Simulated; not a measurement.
# CdSe (rocksalt type): how the settings move a single-point run

Aim: see which settings change the result for CdSe (rocksalt type), by how much, and at what cost.

Method: reference: DFT, PBE, all-electron PAW with datasets made for the crystal, scalar-relativistic.

## 1. The system as given

The structure is cubic, space group Fm-3m (No. 225). Conventional cell: a = 5.739 Å, b = 5.739 Å, c = 5.739 Å, α = 90.00°, β = 90.00°, γ = 90.00°. Cd (site symmetry m-3m) has 6 Se at 2.87 Å in its first shell of neighbours. Around Se (site symmetry m-3m) lie 6 Cd at 2.87 Å.

As a file:

```cif
data_structure
_symmetry_space_group_name_H-M 'Fm-3m'
_symmetry_Int_Tables_number 225
_cell_length_a 5.7385
_cell_length_b 5.7385
_cell_length_c 5.7385
_cell_angle_alpha 90.000
_cell_angle_beta 90.000
_cell_angle_gamma 90.000
_cell_volume 188.98
loop_
_atom_site_label
_atom_site_type_symbol
_atom_site_symmetry_multiplicity
_atom_site_Wyckoff_symbol
_atom_site_fract_x
_atom_site_fract_y
_atom_site_fract_z
_atom_site_occupancy
Cd1 Cd 4 a 0.00000 0.00000 0.00000 1
Se1 Se 4 b 0.50000 0.00000 0.00000 1
```

## 2. The reference run

Input file input.yaml:

```yaml
crystal:
  lattice:
    - [0.0, 2.869273512, 2.869273512]
    - [2.869273512, 0.0, 2.869273512]
    - [2.869273512, 2.869273512, 0.0]
  atoms:
    - { symbol: Cd, position: [0.0, 0.0, 0.0] }
    - { symbol: Se, position: [0.5, 0.5, 0.5] }
kpoints:
  mp_grid: { grid: [14, 14, 14] }
scf:
  occupations: { method: fermi_dirac, width: 0.08 }
hamiltonian:
  xc: pbe
  pseudopotentials: { kind: all_electron, datasets: crystal }
output:
  forces: true
  stress: true
  eigenvalues: true
```

The run is started by

```sh
$ dft run input.yaml --threads 1 --pin off --max-ram 2048MiB --backend cpu --events-out ev --progress --plain --runs-dir out
```

The main lines of its log:

```text
[...]
Basis set: ecut = 260 eV, 459 PW (Γ), exchange–correlation on 48×48×48 points (8 copies of the dense FFT grid, shifted against one another)
[...]
k-points: 104 of 2744
[...]
SCF iter   1: F=—  HF=-218362.496685 eV  |F-HF|=—  |Δ(HF+E_count)|=         —  Δρ=3.45e-2  dr2=1.23e0  ethr=6.35e-3  ⟨swp⟩=3.0  Hψ=7782  notcnv=0
preconditioner: auto → none  [insulator: Δε(μ)=0.432 eV  Ē_g=11.641 eV  σ=0.080 eV  W_gap=0.65  n_scr=14 (ndim 8)  ℏωp=22.9 eV  f_vac=0.000  D(μ)=0.02/eV (n_scr^D=0)  ε∞_Penn≈4.9]
[...]
SCF iter   2: F=—  HF=-218362.107279 eV  |F-HF|=—  |Δ(HF+E_count)|=   3.89e-1  Δρ=1.52e-2  dr2=8.97e-2  ethr=4.91e-4  ⟨swp⟩=2.0  Hψ=6832  notcnv=0
[...]
SCF iter   7: F=—  HF=-218362.082941 eV  |F-HF|=—  |Δ(HF+E_count)|=   4.49e-6  Δρ=1.57e-5  dr2=1.32e-7  ethr=4.06e-8  ⟨swp⟩=3.0  Hψ=2627  notcnv=0
SCF iter   8: F=-218362.082941 eV  HF=-218362.082941 eV  |F-HF|=1.92e-8  |Δ(HF+E_count)|=   2.42e-7  Δρ=2.87e-6  dr2=4.00e-9  ethr=7.36e-10  ⟨swp⟩=3.0  Hψ=2780  notcnv=0
[...]
SCF converged after 8 iterations
Free energy (F): -218362.082946 eV
[...]
E sigma→0 (E₀):  -218362.078951 eV
[...]
Fermi energy:    11.006499 eV
[...]
  P = ⅓ Tr σ = -0.0328 GPa (-0.328 kbar)
[...]
```

It took 9.7 s on 1 thread of Arm Neoverse V2, shared host; peak memory 0.51 GiB.

## 3. Changing settings: n_extra_bands 4, lower_state_search off

input.yaml: that of step 2 with these lines changed.

```diff
@@ -12,2 +12,4 @@
   occupations: { method: fermi_dirac, width: 0.08 }
+  n_extra_bands: 4
+  lower_state_search: "off"
 hamiltonian:
```

The run is started by

```sh
$ dft run input.yaml --threads 1 --pin off --max-ram 2048MiB --backend cpu --events-out ev --progress --plain --runs-dir out
```

The log of the run:

```text
hamiltonian.pseudopotentials.datasets: crystal makes datasets for this crystal and solves the spheres of its atoms anew in each pass: cutoff 260.0 eV, the density's 1040.0 eV; for an error of 0.50 meV an atom under PBE, 1.0 meV for the cell; an energy difference from a run of another recipe may be off by several times the error for the cell, under r2SCAN by more, where some 0.1 meV an atom stays at smaller errors; Se in spheres of 1.376 Å, 6 of its electrons in bands; Cd in spheres of 1.376 Å, 12 of its electrons in bands, 8 on its site; only band paths and densities of states list, in semicore columns, the levels of the semicore shells that are solved separately: 4s of Cd, 4p of Cd
scf.n_extra_bands = 4 over 9 filled bands (N_el = 18.0): the run solves 13 bands
Engine: dft
Pseudopotentials: kind: all_electron
Pseudopotential: Cd, paw, valence charge 20, recommended cutoff 260 eV (normal), Koelling and Harmon's equation, gaussian nucleus
Pseudopotential: Se, paw, valence charge 6, recommended cutoff 260 eV (normal), Koelling and Harmon's equation, gaussian nucleus
Functional definition: PBE
  parameter kappa = 0.804
  parameter beta = 0.06672455060314922
  exchange = pbe_x(kappa = kappa, mu = beta*pi^2/3)
  correlation = pbe_c(beta = beta)
Crystal: 2 atoms, lattice volume = 47.244 Å³
Basis set: ecut = 260 eV, 459 PW (Γ), exchange–correlation on 48×48×48 points (8 copies of the dense FFT grid, shifted against one another)
Bands: 13, of which v1, the nominal top of the filled ones, is band 9 counted from 1 (8 counted from 0)
Symmetry: 48 space group operations
Space group: Fm-3m (ITA 225), of the structure as read, at distance tolerance 3.6e-5 Å
k-points: 104 of 2744
Non-local potential: Cd, projectors of the file, l = 0: 1, l = 1: 1, l = 2: 2
Non-local potential: Se, projectors of the file, l = 0: 1, l = 1: 1
PAW form: soft (Blöchl's): semilocal exchange-correlation on the pseudo side does not see the compensation charge
PAW one-centre angular grid: Cd, 590 points (default); XC on its mesh's 1869 points in the sphere
PAW one-centre angular grid: Se, 110 points (default); XC on its mesh's 1903 points in the sphere
Initial density: superposition of atomic densities (neutral atoms: chi_scale 0, normalization atom)
Initial wavefunctions: pseudopotential atomic-orbital guess
Functional: x = pbe(κ = 0.804, μ = 0.2195149727645171), c = pbe(β = 0.06672455060314922)
iter 1 solved again at ethr=6.35e-3 eV; its pass at ethr=1.00e-1 eV (dr2=1.14e0 eV) is discarded
SCF iter   1: F=—  HF=-218362.496685 eV  |F-HF|=—  |Δ(HF+E_count)|=         —  Δρ=3.45e-2  dr2=1.23e0  ethr=6.35e-3  ⟨swp⟩=3.0  Hψ=7782  notcnv=0
preconditioner: auto → none  [insulator: Δε(μ)=0.432 eV  Ē_g=11.641 eV  σ=0.080 eV  W_gap=0.65  n_scr=14 (ndim 8)  ℏωp=22.9 eV  f_vac=0.000  D(μ)=0.02/eV (n_scr^D=0)  ε∞_Penn≈4.9]
iter 2 solved again at ethr=4.91e-4 eV; its pass at ethr=6.35e-3 eV (dr2=8.85e-2 eV) is discarded
SCF iter   2: F=—  HF=-218362.107279 eV  |F-HF|=—  |Δ(HF+E_count)|=   3.89e-1  Δρ=1.52e-2  dr2=8.97e-2  ethr=4.91e-4  ⟨swp⟩=2.0  Hψ=6832  notcnv=0
SCF iter   3: F=—  HF=-218362.080774 eV  |F-HF|=—  |Δ(HF+E_count)|=   2.65e-2  Δρ=6.02e-3  dr2=1.23e-2  ethr=4.91e-4  ⟨swp⟩=3.0  Hψ=3157  notcnv=0
SCF iter   4: F=—  HF=-218362.082232 eV  |F-HF|=—  |Δ(HF+E_count)|=   1.46e-3  Δρ=2.26e-3  dr2=1.48e-3  ethr=6.84e-5  ⟨swp⟩=3.0  Hψ=2567  notcnv=0
SCF iter   5: F=—  HF=-218362.082918 eV  |F-HF|=—  |Δ(HF+E_count)|=   6.86e-4  Δρ=3.89e-4  dr2=4.79e-5  ethr=8.25e-6  ⟨swp⟩=3.0  Hψ=2943  notcnv=0
SCF iter   6: F=—  HF=-218362.082936 eV  |F-HF|=—  |Δ(HF+E_count)|=   1.86e-5  Δρ=1.57e-4  dr2=7.30e-6  ethr=2.66e-7  ⟨swp⟩=3.0  Hψ=3345  notcnv=0
SCF iter   7: F=—  HF=-218362.082941 eV  |F-HF|=—  |Δ(HF+E_count)|=   4.49e-6  Δρ=1.57e-5  dr2=1.32e-7  ethr=4.06e-8  ⟨swp⟩=3.0  Hψ=2627  notcnv=0
SCF iter   8: F=-218362.082941 eV  HF=-218362.082941 eV  |F-HF|=1.92e-8  |Δ(HF+E_count)|=   2.42e-7  Δρ=2.87e-6  dr2=4.00e-9  ethr=7.36e-10  ⟨swp⟩=3.0  Hψ=2780  notcnv=0
SCF 1 converged in 8 iterations: F = -218362.082946 eV  dr2 = 4.00e-9
  Residual-converged pass: ⟨swp⟩=3.0  Hψ=2781  notcnv=0  max |occ|·‖R‖ = 5.2e-6 eV (tolerance 5.3e-6 eV)  dr2=3.90e-9  dr2_onsite=3.92e-8  max |Δocc| = 2.6e-9
SCF converged after 8 iterations
Free energy (F): -218362.082946 eV
Harris-Foulkes:  -218362.082946 eV  (|F-HF|=1.92e-8)
Internal energy: -218362.074956 eV  (E = F + TS)
E sigma→0 (E₀):  -218362.078951 eV
Entropy (-TS):   -0.007990 eV (-3.995 meV/atom)
Past the cutoff: the bands carry plane waves up to 1.75 times it, of which those up to 1.5 times it add -0.000292 eV an atom, each by itself; the spheres take 0.000242 eV an atom off the energy for waves past 1.75 times it
By the cutoff:   a pressure is off by up to 0.006 GPa (1.2 times the spheres' own share and the shells' term, over an atom's volume, and 0.004 GPa: a bound that held against runs at twice the plane waves)
Past the cutoffs: a stress includes 0.0010 GPa for waves and charges beyond them, in addition to the slope of what the spheres take
In the spheres:  the bands' charges fall short by 6.0e-6 e at most (sound up to 1e-3), those of shells solved beside the bands by 1.7e-7 e (sound up to 5e-4)
Fermi energy:    11.006499 eV
--- Per-component energies (eV) ---
  The terms above E_closure are by the made datasets' own strengths, without shells solved beside the bands.
--- Forces (eV/Å), atoms counted from 1 ---
  atom   1  Cd    -0.00000000     0.00000000     0.00000000
  atom   2  Se     0.00000000     0.00000000     0.00000000
  max |Σ_I F_I| component: 1.67e-30 eV/Å
--- Stress (GPa, compression-positive) ---
       -0.032840      -0.000000       0.000000
        0.000000      -0.032840       0.000000
        0.000000       0.000000      -0.032840
  P = ⅓ Tr σ = -0.0328 GPa (-0.328 kbar)
  It holds what live shells' own plane waves past their cutoff add
--- Band table (eV; the first three rows and the last of 104) ---
  k-point 0: bands = ["-1.9976", "3.0016", "3.0016", "3.0182", "3.0182", "3.0182", "10.2890", "10.2890", "10.2890", "11.0249", "19.5889"]
  k-point 1: bands = ["-1.9606", "2.9914", "2.9914", "3.0154", "3.0238", "3.0238", "9.5893", "10.3135", "10.3135", "11.7220", "18.9513"]
  k-point 2: bands = ["-1.8535", "2.9602", "2.9602", "3.0061", "3.0423", "3.0423", "8.6609", "10.3839", "10.3839", "12.6248", "18.0776"]
  k-point 103: bands = ["-1.1136", "2.9125", "2.9977", "3.0608", "3.2068", "3.5547", "7.5539", "7.9200", "7.9941", "13.5778", "17.0616"]
```

Wall time 9.7 s (1 thread of Arm Neoverse V2, shared host); peak memory 0.51 GiB.

The changed input (search for lower states) leaves the energy the same to the digits printed.

## 4. Comparison

| run | ending | energy change | pressure (GPa) | gap (eV) | force (eV/Å) | cycles | time |
| --- | --- | --- | --- | --- | --- | --- | --- |
| reference | converged | 0 | 0.0 | 0.00 | 0.00 | 8 | 9.7 s |
| 1: n_extra_bands 4, lower_state_search off | converged | 0.0 meV/atom | 0.0 | 0.00 | 0.00 | 8 | 9.7 s |

Residual by cycle in the longest SCF loop of each run; runs are numbered as in the table. The quantity is the density residual dr2, in eV.

| cycle | reference | run 1 |
| --- | --- | --- |
| 1 | 1.23 | 1.23 |
| 2 | 0.0897 | 0.0897 |
| 3 | 0.0123 | 0.0123 |
| 4 | 0.00148 | 0.00148 |
| 5 | 4.8e-5 | 4.8e-5 |
| 6 | 7.3e-6 | 7.3e-6 |
| 7 | 1.3e-7 | 1.3e-7 |
| 8 | 4.0e-9 | 4.0e-9 |

What this shows: The changed input (search for lower states) leaves the energy the same to the digits printed. Semilocal functionals close small gaps, so the missing gap need not be the real solid's.
